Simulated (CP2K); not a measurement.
**Si2H6O2 (SMILES O[SiH2][SiH2]O) at BLYP-D3(BJ)/DZVP-MOLOPT-SR-GTH (core potential)**

Aim: the vertical ionisation energy of Si2H6O2 at BLYP-D3(BJ)/DZVP-MOLOPT-SR-GTH (core potential), from 2 runs. 

Program for the calculation: CP2K 2026.2.

### Step 1. The molecule

The species is Si2H6O2 (10 atoms), meant as a singlet with charge 0. SMILES: `O[SiH2][SiH2]O`. The shape is that of a PBE0-D4/def2-TZVP optimisation. This is one conformer, not always the lowest.

Bond lengths: O1–Si2 1.656 Å, Si2–Si3 2.357 Å, Si3–O4 1.656 Å, O1–H5 0.958 Å, Si2–H6 1.487 Å, Si2–H7 1.494 Å, Si3–H8 1.493 Å, Si3–H9 1.487 Å, O4–H10 0.958 Å. Some angles: O1–Si2–Si3 112.1°, Si2–Si3–O4 112.1°, O1–Si2–H6 105.4°, O1–Si2–H7 111.3°, Si3–Si2–H6 110.5°, Si3–Si2–H7 109.5°, Si2–O1–H5 117.4°, Si2–Si3–H8 109.5°, Si2–Si3–H9 110.5°, O4–Si3–H8 111.3°.

### Step 2. A single-point energy at BLYP-D3(BJ)/DZVP-MOLOPT-SR-GTH (core potential)

Input file mol.inp:

```
&GLOBAL
 PROJECT_NAME mol
 RUN_TYPE ENERGY
 PRINT_LEVEL MEDIUM
&END GLOBAL

&FORCE_EVAL
 METHOD QS
 &DFT
  BASIS_SET_FILE_NAME BASIS_MOLOPT
  POTENTIAL_FILE_NAME GTH_POTENTIALS
  &QS
   METHOD GPW
   EPS_DEFAULT 1.0E-10
  &END QS
  &MGRID
   CUTOFF 400
   REL_CUTOFF 50
   NGRIDS 4
  &END MGRID
  &POISSON
   PERIODIC NONE
   POISSON_SOLVER MULTIPOLE
  &END POISSON
  &SCF
   SCF_GUESS ATOMIC
   EPS_SCF 1.0E-06
   MAX_SCF 80
   ADDED_MOS 5
   &DIAGONALIZATION
    ALGORITHM STANDARD
   &END DIAGONALIZATION
   &MIXING
    METHOD BROYDEN_MIXING
    ALPHA 0.2
    NBUFFER 8
   &END MIXING
  &END SCF
  &XC
   &XC_FUNCTIONAL BLYP
   &END XC_FUNCTIONAL
   &VDW_POTENTIAL
    POTENTIAL_TYPE PAIR_POTENTIAL
    &PAIR_POTENTIAL
     TYPE DFTD3(BJ)
     PARAMETER_FILE_NAME dftd3.dat
     REFERENCE_FUNCTIONAL BLYP
     R_CUTOFF 15
    &END PAIR_POTENTIAL
   &END VDW_POTENTIAL
  &END XC
  &PRINT
   &MOMENTS
    PERIODIC F
    REFERENCE COM
    MAX_MOMENT 1
   &END MOMENTS
   &MO ON
    ENERGIES T
    OCCUPATION_NUMBERS T
    NDIGITS 6
    &EACH
     QS_SCF 0
    &END EACH
    ADD_LAST NUMERIC
   &END MO
   &HIRSHFELD OFF
   &END HIRSHFELD
  &END PRINT
 &END DFT
 &SUBSYS
  &CELL
   ABC 10 12.1 11.4
   PERIODIC NONE
  &END CELL
  &COORD
   O      3.994300     7.932000     6.723100
   Si     5.131900     6.730300     6.653800
   Si     4.869000     5.370700     4.746400
   O      6.004800     4.167300     4.679200
   H      4.004300     8.589800     6.026900
   H      4.938500     5.931400     7.893200
   H      6.515900     7.291000     6.680400
   H      3.484100     4.812300     4.718600
   H      5.065100     6.168600     3.506800
   H      5.993300     3.510200     5.376100
  &END COORD
  &KIND O
   BASIS_SET DZVP-MOLOPT-SR-GTH-q6
   POTENTIAL GTH-BLYP-q6
  &END KIND
  &KIND Si
   BASIS_SET DZVP-MOLOPT-SR-GTH-q4
   POTENTIAL GTH-BLYP-q4
  &END KIND
  &KIND H
   BASIS_SET DZVP-MOLOPT-SR-GTH-q1
   POTENTIAL GTH-BLYP-q1
  &END KIND
 &END SUBSYS
&END FORCE_EVAL
```

Run with:

```console
OMP_NUM_THREADS=1 cp2k.psmp -i mol.inp -o mol.out
```

Log, shortened:

```text
CP2K| version string:                                       CP2K version 2026.2
[...]
 GLOBAL| Method name                                                        CP2K
[...]
 GLOBAL| Run type                                                         ENERGY
[...]
 DFT| Spin restricted Kohn-Sham (RKS) calculation                            RKS
 DFT| Multiplicity                                                             1
[...]
 DFT| Charge                                                                   0
[...]
 FUNCTIONAL| BECKE88:
 FUNCTIONAL| LYP:
[...]
 QS| Method:                                                                 GPW
[...]
 QS| Density cutoff [a.u.]:                                                200.0
[...]
 QS| Relative density cutoff [a.u.]:                                        25.0
[...]
                             - Atoms:                                         10
[...]
                             - Spherical basis functions:                     82
[...]
 Number of electrons:                                                         26
[...]
     1 NoMix/Diag. 0.20E+00    3.6     1.16415870       -42.6267344843 -4.26E+01
[...]
    26 Broy./Diag. 0.20E+00    3.7     0.00000043       -43.4447696612  4.04E-06
  *** SCF run converged in    26 steps ***
[...]
  Overlap energy of the core charge distribution:               0.00000010028511
  Self energy of the core charge distribution:               -112.41816520259556
  Core Hamiltonian energy:                                     31.50524080735433
  Hartree energy:                                              49.05196077862819
  Exchange-correlation energy:                                -11.56805543413665
  Dispersion energy:                                           -0.01575071069553
  Total energy:                                               -43.44476966116012
[...]
                     Mulliken Population Analysis
 #  Atom  Element  Kind  Atomic population                           Net charge
       1     O        1          6.389362                             -0.389362
       2     Si       2          3.822095                              0.177905
       3     Si       2          3.822192                              0.177808
       4     O        1          6.389256                             -0.389256
       5     H        3          0.856182                              0.143818
       6     H        3          0.965350                              0.034650
       7     H        3          0.967036                              0.032964
       8     H        3          0.967036                              0.032964
       9     H        3          0.965346                              0.034654
      10     H        3          0.856145                              0.143855
 # Total charge                             26.000000                 -0.000000
[...]
  Dipole moment [Debye]
    X= -0.1353128E-02 Y=  0.1457556E-02 Z= -0.2936296E-03  Total=      0.0020104
 ENERGY| Total FORCE_EVAL ( QS ) energy [hartree]            -43.444769661160116
[...]
```

It took 1.9 min on 1 thread of Intel Xeon Platinum 8175M at 2.50GHz (Skylake/Cascade Lake), shared host; peak memory 2 GiB.

### Step 3. The doublet cation, same level

Input file mol.inp:

```
&GLOBAL
  PROJECT_NAME mol
  RUN_TYPE ENERGY
  PRINT_LEVEL MEDIUM
&END GLOBAL

&FORCE_EVAL
  METHOD QUICKSTEP
  &DFT
    BASIS_SET_FILE_NAME BASIS_MOLOPT
    POTENTIAL_FILE_NAME GTH_POTENTIALS
    CHARGE 1
    MULTIPLICITY 2
    UKS T
    &QS
      METHOD GPW
      EPS_DEFAULT 1.0E-10
    &END QS
    &MGRID
      CUTOFF 400
      REL_CUTOFF 50
      NGRIDS 4
    &END MGRID
    &POISSON
      PERIODIC NONE
      POISSON_SOLVER MULTIPOLE
    &END POISSON
    &SCF
      SCF_GUESS ATOMIC
      EPS_SCF 1.0E-06
      MAX_SCF 30
      &OT
        MINIMIZER DIIS
        PRECONDITIONER FULL_ALL
      &END OT
      &OUTER_SCF
        EPS_SCF 1.0E-06
        MAX_SCF 5
      &END OUTER_SCF
    &END SCF
    &XC
      &XC_FUNCTIONAL BLYP
      &END XC_FUNCTIONAL
      &VDW_POTENTIAL
        POTENTIAL_TYPE PAIR_POTENTIAL
        &PAIR_POTENTIAL
          TYPE DFTD3(BJ)
          PARAMETER_FILE_NAME dftd3.dat
          REFERENCE_FUNCTIONAL BLYP
          R_CUTOFF 15
        &END PAIR_POTENTIAL
      &END VDW_POTENTIAL
    &END XC
    &PRINT
      &MOMENTS
        PERIODIC F
        REFERENCE COM
        MAX_MOMENT 1
      &END MOMENTS
      &MO_CUBES
        NLUMO 5
        NHOMO -1
        WRITE_CUBE F
      &END MO_CUBES
      &HIRSHFELD OFF
      &END HIRSHFELD
    &END PRINT
  &END DFT
  &SUBSYS
    &CELL
      ABC 10 12.1 11.4
      PERIODIC NONE
    &END CELL
    &COORD
      O      3.994300     7.932000     6.723100
      Si     5.131900     6.730300     6.653800
      Si     4.869000     5.370700     4.746400
      O      6.004800     4.167300     4.679200
      H      4.004300     8.589800     6.026900
      H      4.938500     5.931400     7.893200
      H      6.515900     7.291000     6.680400
      H      3.484100     4.812300     4.718600
      H      5.065100     6.168600     3.506800
      H      5.993300     3.510200     5.376100
    &END COORD
    &KIND O
      BASIS_SET DZVP-MOLOPT-SR-GTH-q6
      POTENTIAL GTH-BLYP-q6
    &END KIND
    &KIND Si
      BASIS_SET DZVP-MOLOPT-SR-GTH-q4
      POTENTIAL GTH-BLYP-q4
    &END KIND
    &KIND H
      BASIS_SET DZVP-MOLOPT-SR-GTH-q1
      POTENTIAL GTH-BLYP-q1
    &END KIND
  &END SUBSYS
&END FORCE_EVAL
```

Run with:

```console
OMP_NUM_THREADS=1 cp2k.psmp -i mol.inp -o mol.out
```

Log, shortened:

```text
CP2K| version string:                                       CP2K version 2026.2
[...]
 GLOBAL| Method name                                                        CP2K
[...]
 GLOBAL| Run type                                                         ENERGY
[...]
 DFT| Spin unrestricted (spin-polarized) Kohn-Sham calculation               UKS
 DFT| Multiplicity                                                             2
[...]
 DFT| Charge                                                                   1
[...]
 FUNCTIONAL| BECKE88:
 FUNCTIONAL| LYP:
[...]
 QS| Method:                                                                 GPW
[...]
 QS| Density cutoff [a.u.]:                                                200.0
[...]
 QS| Relative density cutoff [a.u.]:                                        25.0
[...]
                             - Atoms:                                         10
[...]
                             - Spherical basis functions:                     82
[...]
 Number of electrons:                                                         13
[...]
     1 OT DIIS     0.15E+00    7.5     0.11579723       -39.9121303206 -3.99E+01
[...]
    13 OT DIIS     0.15E+00    6.9     0.00000092       -43.1118041102 -2.05E-09
  *** SCF run converged in    13 steps ***
[...]
  Overlap energy of the core charge distribution:               0.00000010028511
  Self energy of the core charge distribution:               -112.41816520259556
  Core Hamiltonian energy:                                     31.10852806453948
  Hartree energy:                                              49.42950999364756
  Exchange-correlation energy:                                -11.21592635534842
  Dispersion energy:                                           -0.01575071069553
  Total energy:                                               -43.11180411016737
[...]
  Dipole moment [Debye]
    X= -0.1210356E-02 Y=  0.2698376E-02 Z= -0.6440173E-03  Total=      0.0030267
[...]
 HOMO - LUMO gap [eV] :    1.238578
 ENERGY| Total FORCE_EVAL ( QS ) energy [hartree]            -43.111804110167370
[...]
```

Wall time 5.9 min (1 thread of Intel Xeon Platinum 8175M at 2.50GHz (Skylake/Cascade Lake), shared host); peak memory 1.5 GiB.

### Step 4. Outcome

Level: BLYP-D3(BJ)/DZVP-MOLOPT-SR-GTH (core potential).

```
                                          quantity          value
                     singlet Si2H6O2: total energy   -43.44477 Eh
                    singlet Si2H6O2: dipole moment         0.00 D
                      singlet Si2H6O2: HOMO energy       -6.08 eV
                      singlet Si2H6O2: LUMO energy       -1.38 eV
                    singlet Si2H6O2: HOMO–LUMO gap        4.70 eV
                singlet Si2H6O2: dispersion energy  -41.35 kJ/mol
                      doublet cation: total energy   -43.11180 Eh
doublet cation: HOMO energy (highest over α and β)      -12.84 eV
 doublet cation: LUMO energy (lowest over α and β)      -12.02 eV
                 doublet cation: dispersion energy  -41.35 kJ/mol
                              doublet cation: ⟨S²⟩          0.753
vertical ionisation energy (to the doublet cation)       9.060 eV
```

Removing an electron at fixed nuclei costs 9.06 eV (874 kJ/mol). −ε(HOMO) before ionisation, 6.08 eV, is 2.98 eV below this ionisation energy.
